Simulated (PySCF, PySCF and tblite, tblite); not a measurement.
# C6H9Cl: conformers and averaged spectra, part 4 of 4

PySCF and tblite. Atoms count from 0. Earlier steps stand in the parts before.

### 13 Shieldings, conformer 8: PBE0/pcSseg-1

What the job is given:

```
{"job": {"xc": "PBE0", "basis": "pcSseg-1", "kind": "nmr", "pop": false}, "charge": 0, "multiplicity": 1}
C     -0.920104     1.632564    -0.086743
C     -0.629279     0.151761    -0.339888
C     -1.399033    -0.707950     0.666546
Cl    -1.253035    -2.442716     0.280295
C      0.816601    -0.115517    -0.242776
C      2.032782     0.261698     0.014558
C      1.871266    -1.171013    -0.411408
H     -0.610251     1.911039     0.917555
H     -0.369929     2.242979    -0.797659
H     -1.981831     1.839891    -0.196449
H     -0.965376    -0.120585    -1.348631
H     -2.462272    -0.468170     0.645337
H     -1.008377    -0.569753     1.675129
H      2.738249     1.001801     0.299588
H      1.960730    -1.964372     0.322521
H      2.172260    -1.472715    -1.409386
```

The program printed:

```text
coarse grid: 13720 points
cycle   1  E = -693.5971752824  dE =  9.090e-01  |g| = 3.728e-01  |ddm| = 3.554e+00
cycle   2  E = -693.5987972510  dE = -1.622e-03  |g| = 3.875e-01  |ddm| = 8.141e-01
cycle   3  E = -693.6362764009  dE = -3.748e-02  |g| = 5.041e-02  |ddm| = 4.502e-01
cycle   4  E = -693.6366355608  dE = -3.592e-04  |g| = 3.325e-02  |ddm| = 7.902e-02
cycle   5  E = -693.6368910709  dE = -2.555e-04  |g| = 1.016e-02  |ddm| = 4.064e-02
cycle   6  E = -693.6369141418  dE = -2.307e-05  |g| = 2.810e-03  |ddm| = 1.041e-02
cycle   7  E = -693.6369159535  dE = -1.812e-06  |g| = 7.674e-04  |ddm| = 3.824e-03
final grid: 127344 points
cycle   8  E = -693.6795208728  dE = -3.865e-05  |g| = 8.209e-03  |ddm| = 3.711e-02
cycle   9  E = -693.6795150253  dE =  5.848e-06  |g| = 9.392e-03  |ddm| = 1.813e-02
cycle  10  E = -693.6795376447  dE = -2.262e-05  |g| = 1.500e-03  |ddm| = 1.049e-02
cycle  11  E = -693.6795381185  dE = -4.738e-07  |g| = 4.684e-04  |ddm| = 1.934e-03
cycle  12  E = -693.6795381682  dE = -4.976e-08  |g| = 1.195e-04  |ddm| = 5.561e-04
cycle  13  E = -693.6795381715  dE = -3.250e-09  |g| = 3.071e-05  |ddm| = 1.405e-04
cycle  14  E = -693.6795381717  dE = -2.237e-10  |g| = 5.826e-06  |ddm| = 3.300e-05
converged SCF energy = -693.6795381717

GIAO shielding tensors (ppm)
atom      isotropic    diamagn.    paramagn.     s11        s22        s33       span
  0 C      167.591     246.473     -78.882    152.132    162.319    188.322     36.191
  1 C      147.386     242.890     -95.504    135.627    148.658    157.873     22.246
  2 C      130.638     246.090    -115.453     98.656    131.916    161.341     62.685
  3 Cl     858.219    1146.414    -288.194    691.094    817.000   1066.564    375.471
  4 C       51.670     256.179    -204.509    -92.994     81.897    166.108    259.102
  5 C       76.004     255.707    -179.702    -60.365    104.210    184.168    244.533
  6 C      174.694     249.723     -75.029    135.399    150.804    237.879    102.480
  7 H       30.592      30.151       0.442     27.250     28.591     35.937      8.687
  8 H       30.138      29.493       0.646     25.704     27.994     36.718     11.014
  9 H       30.646      29.260       1.387     25.798     28.572     37.570     11.772
 10 H       28.752      29.915      -1.163     24.786     28.249     33.220      8.434
 11 H       28.004      29.350      -1.346     21.112     29.337     33.562     12.450
 12 H       28.442      29.470      -1.028     23.448     28.892     32.986      9.538
 13 H       24.800      33.115      -8.315     20.505     24.917     28.979      8.474
 14 H       30.413      30.438      -0.026     25.350     28.114     37.774     12.424
 15 H       30.523      30.275       0.248     25.647     26.911     39.012     13.365
```

Run time: 19 s. Hardware: 1 thread of Arm Neoverse V1, shared host; peak memory 0.79 GiB.

Key values: HOMO -6.98 eV, LUMO 0.22 eV; dipole 2.54 D.

### 14 Boltzmann average: properties at PBE0/pcSseg-1

What the job is given:

```
{"job": {"study": "conf", "smiles": "C[C@H](CCl)C1=CC1", "search": {"seed": 2445, "n_embed": 90, "ff_keep": 18, "window": 3.0, "nmax": 10, "temps": [180, 230, 298.15, 330, 400], "t_ref": 298.15, "order": 0.001}, "level": {"nmr": {"xc": "PBE0", "basis": "pcSseg-1"}}, "kind": "conf"}, "charge": 0, "multiplicity": 1}
C     -1.276494    -0.896160    -0.643140
C     -0.565773    -0.027238     0.398486
C     -1.061415     1.416529     0.364519
Cl    -2.767227     1.522240     0.874359
C      0.888478    -0.046506     0.163669
C      2.029659     0.529981    -0.066722
C      2.062955    -0.971145     0.013109
H     -0.914284    -1.919241    -0.585274
H     -2.348385    -0.891378    -0.464440
H     -1.086306    -0.515655    -1.644538
H     -0.761585    -0.447112     1.393843
H     -1.002288     1.824414    -0.644518
H     -0.487674     2.041744     1.048558
H      2.624058     1.396633    -0.214442
H      2.482179    -1.453885     0.889949
H      2.176503    -1.554277    -0.894830
```

The program printed:

```text
conformer  sym    E(xTB)   E(DFT)   G(298.15 K)  weight  dipole/D
    1     C1      0.000    0.150    0.126   0.1863    1.685
    2     C1      0.107    0.000    0.000   0.2307    1.452
    3     C1      0.228    0.504    0.481   0.1024    1.551
    4     C1      0.240    0.636    0.628   0.0799    2.161
    5     C1      0.304    0.524    0.520   0.0958    2.209
    6     C1      0.252    0.032    0.114   0.1903    2.086
    7     C1      0.432    0.592    0.657   0.0760    1.927
    8     C1      0.877    1.322    1.059   0.0386    2.543

mean shielding (ppm) by class
class atoms           180 K      230 K   298.15 K      330 K      400 K
  0 C  0            169.447     169.44    169.423    169.414    169.394
  1 C  1             147.52    147.509    147.496    147.491    147.482
  2 C  2            132.625    132.624    132.609      132.6    132.578
  3 Cl 3             881.01    879.964      878.9    878.506    877.807
  4 C  4             55.682     55.711     55.707     55.698     55.669
  5 C  5             77.667     77.657      77.64     77.632     77.614
  6 C  6            179.437    179.473    179.472    179.462    179.431
  7 H  7,8,9         30.342     30.355     30.367     30.371     30.379
  8 H  10            28.872     28.859     28.846     28.842     28.834
  9 H  11            28.109     28.108     28.105     28.103       28.1
 10 H  12            27.851     27.873     27.898     27.907     27.924
 11 H  13            24.931     24.927     24.924     24.922     24.919
 12 H  14            30.714     30.716     30.716     30.715     30.713
 13 H  15             30.74     30.738     30.735     30.734     30.731
```

Run time: 2.9 min. Hardware: 1 thread of Arm Neoverse V1, shared host. This counts the runs that the step sums up.

The search (ETKDG and KDG, MMFF94s, GFN2-xTB) embedded 90 structures, kept 12 distinct ones after the force field and 8 after xTB; 8 were carried on (window 3.0 kcal/mol at the search's own energies). Energies: PBE0/pcSseg-1 with D3(BJ).

The conformers at 298 K:

```
no.  group  mirror pair  ΔE xTB  ΔE DFT    ΔG  weight (%)  μ (D)  C0–C1–C2–Cl3 (°)  C0–C1–C4–C6 (°)     A, B, C (GHz)
  1     C1           no    0.00    0.15  0.13        18.6   1.69                66              172  4.84, 1.10, 0.94
  2     C1           no    0.11    0.00  0.00        23.1   1.45                66              -55  5.37, 1.05, 0.93
  3     C1           no    0.23    0.50  0.48        10.2   1.55                66               67  5.07, 1.06, 0.97
  4     C1           no    0.24    0.64  0.63         8.0   2.16               174              -62  2.96, 1.57, 1.11
  5     C1           no    0.30    0.52  0.52         9.6   2.21               176               64  2.75, 1.64, 1.18
  6     C1           no    0.25    0.03  0.11        19.0   2.09               -63              174  2.92, 1.66, 1.32
  7     C1           no    0.43    0.59  0.66         7.6   1.93               -63              -55  3.26, 1.56, 1.25
  8     C1           no    0.88    1.32  1.06         3.9   2.54               173             -175  2.78, 1.71, 1.13
```

Energies in kcal/mol. ΔG holds xTB vibrations and rotation, symmetry numbers and mirror pairs.

Weights (%) by temperature:

| no. | 180 K | 230 K | 298 K | 330 K | 400 K |
| --- | --- | --- | --- | --- | --- |
| 2 | 29.6 | 26.2 | 23.1 | 22.0 | 20.3 |
| 6 | 24.7 | 21.7 | 19.0 | 18.1 | 16.6 |
| 1 | 20.3 | 19.6 | 18.6 | 18.2 | 17.5 |
| 3 | 7.2 | 8.9 | 10.2 | 10.7 | 11.3 |
| 5 | 6.7 | 8.3 | 9.6 | 10.0 | 10.6 |
| 4 | 5.1 | 6.6 | 8.0 | 8.5 | 9.2 |

How the weights hang on the way they are made:

| scheme | 2 | 6 | 1 | 3 | 5 | 4 | mean μ (D) |
| --- | --- | --- | --- | --- | --- | --- | --- |
| DFT free energy | 23 | 19 | 19 | 10 | 10 | 8 | 1.83 |
| DFT energy, symmetry counted | 23 | 22 | 18 | 10 | 9 | 8 | 1.83 |
| DFT energy alone | 23 | 22 | 18 | 10 | 9 | 8 | 1.83 |
| xTB energy, symmetry counted | 16 | 13 | 19 | 13 | 12 | 13 | 1.86 |
| xTB free energy | 16 | 11 | 20 | 14 | 12 | 13 | 1.87 |
| lowest conformer only | 100 | 0 | 0 | 0 | 0 | 0 | 1.45 |
| equal weights | 12 | 12 | 12 | 12 | 12 | 12 | 1.95 |
| conformers found from three starts alone | 0 | 53 | 0 | 0 | 26 | 0 | 2.08 |

Shifts against references run at the same level (¹³C TMS 186.9, ¹H TMS 31.72, ³⁵Cl HCl 950 ppm of shielding), by class of atoms, at 298 K:

```
     atoms                               environment  no. 2  no. 6  no. 1  average
        C4           fully substituted alkene carbon  132.0  131.3  131.0    131.2
        C5                                 alkene CH  107.0  111.7  109.6    109.3
        C2                      sp3 CH2 bonded to Cl   54.5   54.4   54.2     54.3
        C1                            allylic sp3 CH   40.2   38.3   39.5     39.4
        C0                             methyl carbon   17.4   17.3   18.1     17.5
        C6                three-membered-ring carbon    7.7    7.9    7.9      7.5
       H13                  hydrogen on an alkene CH   6.66   6.89   6.81     6.79
       H12       hydrogen on an sp3 CH2 bonded to Cl   4.05   3.60   4.25     3.82
       H11       hydrogen on an sp3 CH2 bonded to Cl   3.41   4.22   3.01     3.61
       H10             hydrogen on an allylic sp3 CH   2.75   2.90   2.72     2.87
H7, H8, H9               hydrogen on a methyl carbon   1.36   1.48   1.44     1.35
       H14  hydrogen on a three-membered-ring carbon   0.97   1.11   0.97     1.00
       H15  hydrogen on a three-membered-ring carbon   1.01   0.97   0.94     0.98
       Cl3                      chlorine bonded to C     76     47     76       71
```

Effective distances for nuclear Overhauser effects, ⟨r⁻⁶⟩^(−1/6) over all pairs of two classes (Å): H11···H12 1.79; H14···H15 1.81; H10···H12 2.58; H7···H10 2.60; H10···H11 2.68; H7···H11 2.99; H13···H14 3.06; H13···H15 3.06.

### 15 Outcome

The summary covers parts 1 to 4.

| quantity | value |
| --- | --- |
| conformers | 8; the first in weight is no. 2 (C1), 23 % at 298 K |
| root-mean-square dipole | 1.86 D |
| averaged ¹³C shifts (PBE0/pcSseg-1) | 131.2, 109.3, 54.3, 39.4, 17.5, 7.5 ppm |
| averaged ¹H shifts (PBE0/pcSseg-1) | 6.79, 3.82, 3.61, 2.87, 1.35, 1.00, 0.98 ppm |

At 298 K conformer 2 holds 23 % of the ensemble (30 % at 180 K, 20 % at 400 K). xTB puts no. 1 lowest, DFT no. 2. Among conformers over 5 %, H11 differs by 1.21 ppm, while the average moves by 0.01 ppm from 180 to 400 K.
